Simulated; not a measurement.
# In3SbAs2: how the settings move a single-point run

Question: which choices in the input matter for In3SbAs2? The cell is built on a prototype (ordering on zincblende) and needn't be the phase found in nature.

Program: an electronic-structure code. Level of theory: reference: DFT, PBEsol, plane waves, PAW. These are calculated values, not measurements.

3 further runs of the same task are left out: 1 for a known fault of the program, 2 that didn't finish.

**1. Starting point**

It takes space group Imm2 (No. 44, orthorhombic). Conventional cell: a = 4.427 Å, b = 13.281 Å, c = 6.252 Å, α = 90.00°, β = 90.00°, γ = 90.00°. As (site symmetry m) is surrounded by 4 In at 2.65 to 2.67 Å. In (site symmetry m) has 3 As at 2.65 to 2.67 Å and 1 Sb at 2.83 Å as nearest neighbours. Sb (site symmetry mm2) is surrounded by 4 In at 2.80 to 2.83 Å. Around In (site symmetry mm2) lie 2 As at 2.65 Å and 2 Sb at 2.80 Å.

As a file:

```cif
data_structure
_symmetry_space_group_name_H-M 'Imm2'
_symmetry_Int_Tables_number 44
_cell_length_a 4.4275
_cell_length_b 13.2812
_cell_length_c 6.2520
_cell_angle_alpha 90.000
_cell_angle_beta 90.000
_cell_angle_gamma 90.000
_cell_volume 367.63
loop_
_atom_site_label
_atom_site_type_symbol
_atom_site_symmetry_multiplicity
_atom_site_Wyckoff_symbol
_atom_site_fract_x
_atom_site_fract_y
_atom_site_fract_z
_atom_site_occupancy
As1 As 4 d 0.00000 0.33173 0.00072 1
In1 In 4 d 0.50000 0.32525 0.23927 1
Sb1 Sb 2 a 0.00000 0.00000 0.99795 1
In2 In 2 b 0.50000 0.00000 0.27207 1
```

**2. The reference run**

The input, input.yaml:

```yaml
crystal:
  lattice:
    - [-2.2137428123, 6.640599904, 3.1259823306]
    - [2.2137428123, -6.640599904, 3.1259823306]
    - [2.2137428123, 6.640599904, -3.1259823306]
  atoms:
    - { symbol: As, position: [0.3324505953, 0.0007186209, 0.3317319743] }
    - { symbol: In, position: [0.5645207671, 0.7392722357, 0.8252485314] }
    - { symbol: As, position: [0.6689866466, 0.0007186209, 0.6682680257] }
    - { symbol: In, position: [0.9140237043, 0.7392722357, 0.1747514686] }
    - { symbol: Sb, position: [-0.0020519379, -0.0020519379, 0.0] }
    - { symbol: In, position: [0.2720702246, 0.7720702246, 0.5] }
kpoints:
  mp_grid: { grid: [6, 6, 6] }
hamiltonian:
  xc: pbesol
scf:
  occupations: { method: fermi_dirac, width: 0.02 }
  n_extra_bands: 5
output:
  forces: true
  stress: true
  eigenvalues: true
  write_density: true
  write_potential: true
  elf: true
  volumetric_format: npy
```

The run is started by

```console
> dft run input.yaml --threads 4 --pin off --max-ram 4608MiB --backend cpu --events-out ev --progress --plain --runs-dir out
```

Standard output (excerpt; [...] marks lines left out):

```text
Warning: RAYON_NUM_THREADS=4 ignored (pool sized by the plan → 4); use --threads N
[...]
scf.n_extra_bands = 5 over 42 filled bands (N_el = 84.0): the run solves 47 bands
[...]
Pseudopotentials: kind: paw
Pseudopotential: As, paw, valence charge 15, recommended cutoff 420 eV (normal), As.paw
Pseudopotential: In, paw, valence charge 13, recommended cutoff 420 eV (normal), In.paw
Pseudopotential: Sb, paw, valence charge 15, recommended cutoff 420 eV (normal), Sb.paw
Functional definition: PBEsol
[...]
Crystal: 6 atoms, lattice volume = 183.815 Å³
Basis set: ecut = 420 eV, 3635 PW (Γ), FFT grids on a1+a2, a2, a2+a3, exchange–correlation on 90×108×60 points (8 copies of the dense FFT grid, shifted against one another)
Bands: 47, of which v1, the nominal top of the filled ones, is band 42 counted from 1 (41 counted from 0)
Symmetry: 4 space group operations
Space group: Imm2 (ITA 44), of the structure as read, at distance tolerance 5.7e-5 Å
k-points: 46 of 216 (time reversal used)
[...]
SCF iter   1: F=—  HF=-32611.240696 eV  |F-HF|=—  |Δ(HF+E_count)|=         —  Δρ=4.27e-3  dr2=5.39e-2  ethr=1.77e-3  ⟨swp⟩=7.1  Hψ=8766  notcnv=0
[...]
SCF iter   9: F=-32611.221579 eV  HF=-32611.221579 eV  |F-HF|=7.59e-9  |Δ(HF+E_count)|=   7.16e-8  Δρ=1.83e-6  dr2=2.74e-8  ethr=1.19e-10  ⟨swp⟩=8.2  Hψ=13819  notcnv=0
[...]
SCF converged after 9 iterations
Free energy (F): -32611.221579 eV
[...]
E sigma→0 (E₀):  -32611.221412 eV
Entropy (-TS):   -0.000335 eV (-0.056 meV/atom)
Fermi energy:    7.242221 eV
[...]
--- Forces (eV/Å), atoms counted from 1 ---
  atom   1  As     0.00000000     0.00633440     0.00309057
  atom   2  In     0.00000000     0.00647300     0.00106092
  atom   3  As     0.00000000    -0.00633440     0.00309057
  atom   4  In    -0.00000000    -0.00647300     0.00106092
  atom   5  Sb     0.00000000     0.00000000     0.00337544
  atom   6  In    -0.00000000     0.00000000    -0.01167861
[...]
--- Stress (GPa, compression-positive) ---
       -0.648831       0.000000      -0.000000
        0.000000      -0.671273       0.000000
       -0.000000       0.000000      -0.678549
  P = ⅓ Tr σ = -0.6662 GPa (-6.662 kbar)
--- Band table (eV; the first three rows and the last of 46) ---
[...]
```

Run time: 29 s. Hardware: 4 threads of Arm Neoverse N1, shared host; peak memory 0.68 GiB.

**3. Changing settings: mixing.ndim 2**

Changes to input.yaml since step 2:

```diff
@@ -19,2 +19,4 @@
   n_extra_bands: 5
+  mixing: { ndim: 2 }
+  max_iter: 67
 output:
@@ -23,5 +25 @@
   eigenvalues: true
-  write_density: true
-  write_potential: true
-  elf: true
-  volumetric_format: npy
```

The run is started by

```console
> dft run input.yaml --threads 4 --pin off --max-ram 4608MiB --backend cpu --events-out ev --progress --plain --runs-dir out
```

Standard output (excerpt; [...] marks lines left out):

```text
Warning: RAYON_NUM_THREADS=4 ignored (pool sized by the plan → 4); use --threads N
[...]
scf.n_extra_bands = 5 over 42 filled bands (N_el = 84.0): the run solves 47 bands
[...]
Pseudopotentials: kind: paw
Pseudopotential: As, paw, valence charge 15, recommended cutoff 420 eV (normal), As.paw
Pseudopotential: In, paw, valence charge 13, recommended cutoff 420 eV (normal), In.paw
Pseudopotential: Sb, paw, valence charge 15, recommended cutoff 420 eV (normal), Sb.paw
Functional definition: PBEsol
[...]
Crystal: 6 atoms, lattice volume = 183.815 Å³
Basis set: ecut = 420 eV, 3635 PW (Γ), FFT grids on a1+a2, a2+a3, a3, exchange–correlation on 90×60×108 points (8 copies of the dense FFT grid, shifted against one another)
Bands: 47, of which v1, the nominal top of the filled ones, is band 42 counted from 1 (41 counted from 0)
Symmetry: 4 space group operations
[...]
SCF iter  16: F=-32611.221579 eV  HF=-32611.221579 eV  |F-HF|=2.56e-8  |Δ(HF+E_count)|=   9.67e-9  Δρ=3.35e-6  dr2=6.13e-8  ethr=1.19e-10  ⟨swp⟩=3.0  Hψ=6213  notcnv=0
[...]
SCF converged after 16 iterations
Free energy (F): -32611.221579 eV
[...]
E sigma→0 (E₀):  -32611.221412 eV
Entropy (-TS):   -0.000335 eV (-0.056 meV/atom)
Fermi energy:    7.242329 eV
[...]
--- Forces (eV/Å), atoms counted from 1 ---
  atom   1  As     0.00000000     0.00633167     0.00309016
  atom   2  In     0.00000000     0.00647218     0.00106606
  atom   3  As     0.00000000    -0.00633167     0.00309016
  atom   4  In    -0.00000000    -0.00647218     0.00106606
  atom   5  Sb     0.00000000     0.00000000     0.00337694
  atom   6  In    -0.00000000     0.00000000    -0.01169051
[...]
--- Stress (GPa, compression-positive) ---
       -0.648912       0.000000      -0.000000
        0.000000      -0.671346       0.000000
       -0.000000       0.000000      -0.678631
  P = ⅓ Tr σ = -0.6663 GPa (-6.663 kbar)
--- Band table (eV; the first three rows and the last of 46) ---
[...]
```

Run time: 28 s. Hardware: 4 threads of Arm Neoverse N1, shared host; peak memory 0.67 GiB.

With the changed mixing the energy agrees within 0.5 meV/atom.

**4. Variant: preconditioner kerker**

Changes to input.yaml since step 2:

```diff
@@ -19,2 +19,3 @@
   n_extra_bands: 5
+  mixing: { preconditioner: kerker }
 output:
@@ -23,5 +24 @@
   eigenvalues: true
-  write_density: true
-  write_potential: true
-  elf: true
-  volumetric_format: npy
```

The run is started by

```console
> dft run input.yaml --threads 4 --pin off --max-ram 4608MiB --backend cpu --events-out ev --progress --plain --runs-dir out
```

Standard output (excerpt; [...] marks lines left out):

```text
Warning: RAYON_NUM_THREADS=4 ignored (pool sized by the plan → 4); use --threads N
[...]
scf.n_extra_bands = 5 over 42 filled bands (N_el = 84.0): the run solves 47 bands
[...]
Pseudopotentials: kind: paw
Pseudopotential: As, paw, valence charge 15, recommended cutoff 420 eV (normal), As.paw
Pseudopotential: In, paw, valence charge 13, recommended cutoff 420 eV (normal), In.paw
Pseudopotential: Sb, paw, valence charge 15, recommended cutoff 420 eV (normal), Sb.paw
Functional definition: PBEsol
[...]
Crystal: 6 atoms, lattice volume = 183.815 Å³
Basis set: ecut = 420 eV, 3635 PW (Γ), FFT grids on a1+a2, a2+a3, a3, exchange–correlation on 90×60×108 points (8 copies of the dense FFT grid, shifted against one another)
Bands: 47, of which v1, the nominal top of the filled ones, is band 42 counted from 1 (41 counted from 0)
Symmetry: 4 space group operations
[...]
SCF iter   9: F=-32611.221579 eV  HF=-32611.221579 eV  |F-HF|=5.63e-9  |Δ(HF+E_count)|=   7.21e-8  Δρ=1.78e-6  dr2=2.64e-8  ethr=1.19e-10  ⟨swp⟩=4.1  Hψ=6722  notcnv=0
[...]
SCF converged after 9 iterations
Free energy (F): -32611.221579 eV
[...]
E sigma→0 (E₀):  -32611.221412 eV
Entropy (-TS):   -0.000335 eV (-0.056 meV/atom)
Fermi energy:    7.242225 eV
[...]
--- Forces (eV/Å), atoms counted from 1 ---
  atom   1  As     0.00000000     0.00633273     0.00309114
  atom   2  In     0.00000000     0.00647099     0.00106393
  atom   3  As     0.00000000    -0.00633273     0.00309114
  atom   4  In    -0.00000000    -0.00647099     0.00106393
  atom   5  Sb     0.00000000     0.00000000     0.00337577
  atom   6  In    -0.00000000     0.00000000    -0.01168601
[...]
--- Stress (GPa, compression-positive) ---
       -0.648828       0.000000      -0.000000
        0.000000      -0.671266       0.000000
       -0.000000       0.000000      -0.678545
  P = ⅓ Tr σ = -0.6662 GPa (-6.662 kbar)
--- Band table (eV; the first three rows and the last of 46) ---
[...]
```

It took 19 s on 4 threads of Arm Neoverse N1, shared host; peak memory 0.67 GiB.

Energy and cycle count are those of the reference, so the change (mixing) left the result and the number of cycles as they were.

**5. Changing settings: occupations.method cold, occupations.width 0.05**

Changes to input.yaml since step 2:

```diff
@@ -17,3 +17,3 @@
 scf:
-  occupations: { method: fermi_dirac, width: 0.02 }
+  occupations: { method: cold, width: 0.05 }
   n_extra_bands: 5
@@ -23,5 +23 @@
   eigenvalues: true
-  write_density: true
-  write_potential: true
-  elf: true
-  volumetric_format: npy
```

The run is started by

```console
> dft run input.yaml --threads 4 --pin off --max-ram 4608MiB --backend cpu --events-out ev --progress --plain --runs-dir out
```

Standard output (excerpt; [...] marks lines left out):

```text
Warning: RAYON_NUM_THREADS=4 ignored (pool sized by the plan → 4); use --threads N
[...]
scf.n_extra_bands = 5 over 42 filled bands (N_el = 84.0): the run solves 47 bands
[...]
Pseudopotentials: kind: paw
Pseudopotential: As, paw, valence charge 15, recommended cutoff 420 eV (normal), As.paw
Pseudopotential: In, paw, valence charge 13, recommended cutoff 420 eV (normal), In.paw
Pseudopotential: Sb, paw, valence charge 15, recommended cutoff 420 eV (normal), Sb.paw
Functional definition: PBEsol
[...]
Crystal: 6 atoms, lattice volume = 183.815 Å³
Basis set: ecut = 420 eV, 3635 PW (Γ), FFT grids on a1+a2, a2+a3, a3, exchange–correlation on 90×60×108 points (8 copies of the dense FFT grid, shifted against one another)
Bands: 47, of which v1, the nominal top of the filled ones, is band 42 counted from 1 (41 counted from 0)
Symmetry: 4 space group operations
[...]
Free energy (F): -32611.221394 eV
[...]
E sigma→0 (E₀):  -32611.221378 eV
Entropy (-TS):   -0.000047 eV (-0.008 meV/atom)
Fermi energy:    7.242610 eV
Step filling:    the computed levels leave a gap of 0.0311 eV = 0.6 smearing widths at the electron count; against every level under it full and every level over it empty, smearing changes F+E_penalty+E_count by -0.012 meV and its σ→0 estimate by +3.59e-3 meV
[...]
--- Forces (eV/Å), atoms counted from 1 ---
  atom   1  As     0.00000000     0.00644347     0.00268293
  atom   2  In     0.00000000     0.00640316     0.00142581
  atom   3  As     0.00000000    -0.00644347     0.00268293
  atom   4  In    -0.00000000    -0.00640316     0.00142581
  atom   5  Sb     0.00000000     0.00000000     0.00286564
  atom   6  In    -0.00000000     0.00000000    -0.01108330
[...]
--- Stress (GPa, compression-positive) ---
       -0.650253       0.000000      -0.000000
        0.000000      -0.670921       0.000000
       -0.000000       0.000000      -0.677785
  P = ⅓ Tr σ = -0.6663 GPa (-6.663 kbar)
--- Band table (eV; the first three rows and the last of 46) ---
[...]
```

Run time: 19 s. Hardware: 4 threads of Arm Neoverse N1, shared host; peak memory 0.67 GiB.

Changing the smearing hardly moves the energy: 0.0 meV/atom.

(Part 1 of 2 ends here.)
